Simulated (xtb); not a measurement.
**CH5OSb (SMILES C[O][SbH2]) at GFN1-xTB**

Aim: the vertical ionisation energy of CH5OSb at GFN1-xTB, from 2 runs. 

The calculation is run with xtb 6.7.1.

6 further runs of the same task are left out: 6 set aside as unsound or not needed.

## Step 1: Starting point

CH5OSb: 8 atoms, total charge 0, spin state singlet. SMILES: `C[O][SbH2]`. The shape was relaxed beforehand at GFN2-xTB. This is one conformer, not always the lowest.

Bond lengths: C1–O2 1.395 Å, O2–Sb3 1.993 Å, C1–H4 1.094 Å, C1–H5 1.094 Å, C1–H6 1.091 Å, Sb3–H7 1.716 Å, Sb3–H8 1.682 Å. Angles: C1–O2–Sb3 120.4°, O2–C1–H4 112.5°, O2–C1–H5 111.9°, O2–C1–H6 106.8°, O2–Sb3–H7 94.1°, O2–Sb3–H8 85.6°, H4–C1–H5 108.5°, H4–C1–H6 108.5°, H5–C1–H6 108.5°, H7–Sb3–H8 89.0°.

## Step 2: Energy and forces at GFN1-xTB

The input, start.xyz:

```xyz
8

C     -0.46850300     1.12850500    -0.16611200
O     -0.51308800    -0.15851200     0.36949300
Sb     0.48681400    -1.64695600    -0.50090100
H     -0.82273500     1.16461400    -1.20106500
H      0.54021300     1.55137400    -0.12940800
H     -1.12560100     1.74768900     0.44553100
H      1.96377600    -1.28099900     0.29230700
H      0.03122300    -2.56281500     0.83435600
```

Launch:

```bash
$ xtb start.xyz --grad --gfn 1 --json -c 0 --parallel 1 | tee run.log
```

Output:

```text
* xtb version 6.7.1
[...]
          :  # basis functions                  28          :
[...]
          :  # electrons                        20          :
[...]
          :  Hamiltonian                  GFN1-xTB          :
[...]
          :  net charge                          0          :
          :  unpaired electrons                  0          :
[...]
   *** convergence criteria satisfied after 10 iterations ***
[...]
         ::                     SUMMARY                     ::
         :::::::::::::::::::::::::::::::::::::::::::::::::::::
         :: total energy             -12.027368378770 Eh    ::
         :: gradient norm              0.014726119063 Eh/a0 ::
         :: HOMO-LUMO gap              5.451934521417 eV    ::
         ::.................................................::
         :: SCC energy               -12.092845764490 Eh    ::
         :: -> electrostatic           0.060830728435 Eh    ::
         :: repulsion energy           0.067520456240 Eh    ::
         :: dispersion energy         -0.002043070521 Eh    ::
         :: halogen bond corr.         0.000000000000 Eh    ::
         :: add. restraining           0.000000000000 Eh    ::
         :: total charge               0.000000000000 e     ::
         :::::::::::::::::::::::::::::::::::::::::::::::::::::
[...]
        10        2.0000           -0.4324249             -11.7669 (HOMO)
        11                         -0.2320700              -6.3149 (LUMO)
[...]
     #   Z sym  total        # sym  WBO       # sym  WBO       # sym  WBO
 ---------------------------------------------------------------------------
     1   6 C    3.930 --     5 H    0.991     4 H    0.990     6 H    0.982
                             2 O    0.971
     2   8 O    2.128 --     3 Sb   1.075     1 C    0.971
     3  51 Sb   3.027 --     2 O    1.075     8 H    0.982     7 H    0.974
     4   1 H    1.013 --     1 C    0.990
     5   1 H    1.013 --     1 C    0.991
     6   1 H    1.020 --     1 C    0.982
     7   1 H    0.998 --     3 Sb   0.974
     8   1 H    1.003 --     3 Sb   0.982
 ---------------------------------------------------------------------------
[...]
          | TOTAL ENERGY              -12.027368378770 Eh   |
          | GRADIENT NORM               0.014726119063 Eh/α |
          | HOMO-LUMO GAP               5.451934521417 eV   |
           -------------------------------------------------
[...]
```

Standard error:

```text
normal termination of xtb
```

Run time: 0.021 s. Hardware: 1 thread of AMD EPYC 9R45 (Zen 5), shared host.

## Step 3: The doublet cation: the energy at GFN1-xTB

The input, start.xyz:

```xyz
8

C     -0.46850     1.12851    -0.16611
O     -0.51309    -0.15851     0.36949
Sb     0.48681    -1.64696    -0.50090
H     -0.82274     1.16461    -1.20106
H      0.54021     1.55137    -0.12941
H     -1.12560     1.74769     0.44553
H      1.96378    -1.28100     0.29231
H      0.03122    -2.56282     0.83436
```

Launch:

```bash
$ xtb start.xyz --gfn 1 --wbo --sp -c 1 --uhf 1 | tee out.txt
```

Output:

```text
* xtb version 6.7.1
[...]
          :  # basis functions                  28          :
[...]
          :  # electrons                        19          :
[...]
          :  Hamiltonian                  GFN1-xTB          :
[...]
          :  net charge                          1          :
          :  unpaired electrons                  1          :
[...]
   *** convergence criteria satisfied after 13 iterations ***
[...]
         ::                     SUMMARY                     ::
         :::::::::::::::::::::::::::::::::::::::::::::::::::::
         :: total energy             -11.469435203354 Eh    ::
         :: gradient norm              0.051030096894 Eh/a0 ::
         :: HOMO-LUMO gap              5.446810746150 eV    ::
         ::.................................................::
         :: SCC energy               -11.534913729202 Eh    ::
         :: -> electrostatic           0.171206929027 Eh    ::
         :: repulsion energy           0.067521595640 Eh    ::
         :: dispersion energy         -0.002043069791 Eh    ::
         :: halogen bond corr.         0.000000000000 Eh    ::
         :: add. restraining           0.000000000000 Eh    ::
         :: total charge               1.000000000934 e     ::
         :::::::::::::::::::::::::::::::::::::::::::::::::::::
[...]
        10        1.0035           -0.6814076             -18.5420 (HOMO)
        11                         -0.4812410             -13.0952 (LUMO)
[...]
     #   Z sym  total        # sym  WBO       # sym  WBO       # sym  WBO
 ---------------------------------------------------------------------------
     1   6 C    3.870 --     2 O    1.039     6 H    0.944     5 H    0.930
                             4 H    0.846
     2   8 O    2.310 --     3 Sb   1.097     1 C    1.039
     3  51 Sb   2.915 --     2 O    1.097     8 H    0.868     7 H    0.801
     4   1 H    0.977 --     1 C    0.846
     5   1 H    0.994 --     1 C    0.930
     6   1 H    0.996 --     1 C    0.944
     7   1 H    0.965 --     3 Sb   0.801
     8   1 H    0.985 --     3 Sb   0.868
 ---------------------------------------------------------------------------
[...]
          | TOTAL ENERGY              -11.469435203354 Eh   |
          | GRADIENT NORM               0.051030096894 Eh/α |
          | HOMO-LUMO GAP               5.446810746150 eV   |
           -------------------------------------------------
[...]
```

Standard error:

```text
normal termination of xtb
```

Run time: 0.021 s. Hardware: 1 thread of AMD EPYC 9R45 (Zen 5), shared host.

## Step 4: Summary of results

Level: GFN1-xTB.

```
                                          quantity         value
                      singlet CH5OSb: total energy  -12.02737 Eh
                     singlet CH5OSb: dipole moment        3.83 D
                       singlet CH5OSb: HOMO energy     -11.77 eV
                       singlet CH5OSb: LUMO energy      -6.31 eV
                     singlet CH5OSb: HOMO–LUMO gap       5.45 eV
                 singlet CH5OSb: dispersion energy  -5.36 kJ/mol
          singlet CH5OSb: largest force on an atom    0.432 eV/Å
                      doublet cation: total energy  -11.46944 Eh
       doublet cation: HOMO energy (partly filled)     -18.54 eV
                       doublet cation: LUMO energy     -13.10 eV
                 doublet cation: dispersion energy  -5.36 kJ/mol
vertical ionisation energy (to the doublet cation)     15.182 eV
```

In words: The vertical ionisation energy comes to 15.18 eV (350 kcal/mol). The largest force (singlet CH5OSb) is 0.43 eV/Å: the shape isn't a stationary point for this species at this level. No empirical shift is applied, and without it xTB methods put this difference several eV too high. Mulliken charges (singlet CH5OSb) run from -0.50 on O2 to +0.40 on Sb3.
